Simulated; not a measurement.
# C4H7B (SMILES C#CB(C)C): SVWN5/cc-pVDZ

What is the energy change on altering one bond length of C4H7B at SVWN5/cc-pVDZ? 

The results are computed with an electronic-structure code.

33 further runs of the same task are left out: 33 set aside as unsound or not needed. Runs told in other sessions of the task aren't counted.

### 1 The system as given

C4H7B: 12 atoms, total charge 0, spin state singlet. As SMILES, `C#CB(C)C`. The coordinates come from a PBE0-D4/def2-TZVP relaxation.

Bond lengths: C1–C2 1.208 Å, C2–B3 1.525 Å, B3–C4 1.564 Å, B3–C5 1.564 Å, C1–H6 1.066 Å, C4–H7 1.093 Å, C4–H8 1.101 Å, C4–H9 1.091 Å, C5–H10 1.101 Å, C5–H11 1.091 Å, C5–H12 1.093 Å. Some angles: C1–C2–B3 179.9°, C2–B3–C4 119.1°, C2–B3–C5 119.2°, C4–B3–C5 121.7°, C2–C1–H6 180.0°, B3–C4–H7 113.4°, B3–C4–H8 106.2°, B3–C4–H9 114.2°, B3–C5–H10 106.3°, B3–C5–H11 114.3°.

### 2 The energy at SVWN5/cc-pVDZ

File run.yaml:

```yaml
crystal:
  periodic: [false, false, false]
  atoms:
    - {symbol: C, position_ang: [-0.661600, 2.532300, 0.484500]}
    - {symbol: C, position_ang: [-0.357900, 1.383300, 0.266900]}
    - {symbol: B, position_ang: [0.024200, -0.067500, -0.009200]}
    - {symbol: C, position_ang: [-0.665800, -1.205600, 0.811900]}
    - {symbol: C, position_ang: [1.094600, -0.379000, -1.106000]}
    - {symbol: H, position_ang: [-0.929800, 3.545600, 0.676300]}
    - {symbol: H, position_ang: [-0.078400, -2.125800, 0.854900]}
    - {symbol: H, position_ang: [-1.592200, -1.454800, 0.272500]}
    - {symbol: H, position_ang: [-0.970700, -0.909700, 1.817200]}
    - {symbol: H, position_ang: [2.071000, -0.357100, -0.598500]}
    - {symbol: H, position_ang: [1.148800, 0.363300, -1.904000]}
    - {symbol: H, position_ang: [0.995000, -1.380100, -1.532400]}
basis:
  gaussian:
    orbitals: cc-pVDZ
accuracy: high
hamiltonian:
  xc: {name: SVWN5}
total_charge: 0
output:
  orbitals: {seedname: orbitals}
```

Run with:

```bash
dft run run.yaml --threads 1 --pin off --max-ram 2610MiB --events-out events.jsonl --progress --plain --runs-dir runs
```

The log of the run:

```text
Warning: RAYON_NUM_THREADS=1 ignored (pool sized by the plan → 1); use --threads N
Functional definition: SVWN5
  name "SVWN5"
  exchange = slater_x
  correlation = vwn5_c
2485 factors; integrals over basis functions are off by at most 3.4e-9 eV
mean field evaluation 1: about -4873.1712 eV, gradient 7.8e1 eV
mean field evaluation 2: about -4857.1548 eV, gradient 1.0e2 eV
mean field evaluation 4: about -4888.5191 eV, gradient 1.1e1 eV
mean field evaluation 8: about -4888.8254 eV, gradient 8.3e-2 eV
mean field evaluation 16: about -4888.8254 eV, gradient 3.5e-6 eV
mean field -4888.82540553 eV, -179.6610198882 hartree, gradient 1.6e-8 eV, S^2 0.000000; 0 other end points of the search recorded, 0 dependent functions left out
reference -4888.82540911 eV, -179.6610200200 hartree; 18, 18 occupied and 87, 87 virtual orbitals, 2485 factors
Total energy: -4888.82540911 eV, -179.6610200200 hartree
```

Wall time 6.3 s (1 thread of Arm Neoverse V2, shared host); peak memory 0.3 GiB.

### 3 The distorted shape

File job.yaml:

```yaml
crystal:
  periodic: [false, false, false]
  atoms:
    - {symbol: C, position_ang: [-0.749695, 2.670307, 0.478051]}
    - {symbol: C, position_ang: [-0.445995, 1.521307, 0.260451]}
    - {symbol: B, position_ang: [-0.063895, 0.070507, -0.015649]}
    - {symbol: C, position_ang: [-0.753895, -1.067593, 0.805451]}
    - {symbol: C, position_ang: [1.006505, -0.240993, -1.112449]}
    - {symbol: H, position_ang: [-1.017895, 3.683607, 0.669851]}
    - {symbol: H, position_ang: [-0.078400, -2.125800, 0.854900]}
    - {symbol: H, position_ang: [-1.680295, -1.316793, 0.266051]}
    - {symbol: H, position_ang: [-1.058795, -0.771693, 1.810751]}
    - {symbol: H, position_ang: [1.982905, -0.219093, -0.604949]}
    - {symbol: H, position_ang: [1.060705, 0.501307, -1.910449]}
    - {symbol: H, position_ang: [0.906905, -1.242093, -1.538849]}
basis:
  gaussian:
    orbitals: cc-pVDZ
hamiltonian:
  xc: {name: SVWN5}
accuracy: high
output: {orbitals: {seedname: orbitals}}
```

Run with:

```bash
dft run job.yaml --threads 1 --pin off --max-ram 2610MiB --events-out events.jsonl --progress --plain --runs-dir runs
```

The log of the run:

```text
Warning: RAYON_NUM_THREADS=1 ignored (pool sized by the plan → 1); use --threads N
[... 4 set-up lines as earlier in the session ...]
2487 factors; integrals over basis functions are off by at most 3.5e-9 eV
mean field evaluation 1: about -4873.0355 eV, gradient 7.7e1 eV
mean field evaluation 2: about -4855.4810 eV, gradient 1.1e2 eV
mean field evaluation 4: about -4888.2534 eV, gradient 1.2e1 eV
mean field evaluation 8: about -4888.5768 eV, gradient 1.2e-1 eV
mean field evaluation 16: about -4888.5768 eV, gradient 8.4e-6 eV
mean field -4888.57679808 eV, -179.6518837329 hartree, gradient 2.5e-8 eV, S^2 0.000000; 0 other end points of the search recorded, 0 dependent functions left out
reference -4888.57680170 eV, -179.6518838661 hartree; 18, 18 occupied and 87, 87 virtual orbitals, 2487 factors
Total energy: -4888.57680170 eV, -179.6518838661 hartree
```

It took 6.3 s on 1 thread of Arm Neoverse V2, shared host; peak memory 0.29 GiB.

### 4 Outcome

At SVWN5/cc-pVDZ:

| quantity | value |
| --- | --- |
| first shape: total energy | -179.66102 Eh |
| first shape: HOMO energy | -6.48 eV |
| first shape: LUMO energy | -2.39 eV |
| first shape: HOMO–LUMO gap | 4.09 eV |
| distorted shape: total energy | -179.65188 Eh |
| distorted shape: HOMO energy | -6.51 eV |
| distorted shape: LUMO energy | -2.42 eV |
| distorted shape: HOMO–LUMO gap | 4.09 eV |
| energy change with the C4–H7 bond stretched from 1.093 to 1.256 Å | 0.249 eV |

In words: With the C4–H7 bond stretched from 1.093 to 1.256 Å the energy rises by 0.25 eV (5.7 kcal/mol). The first shape isn't relaxed at this level, so the change isn't measured from a minimum.
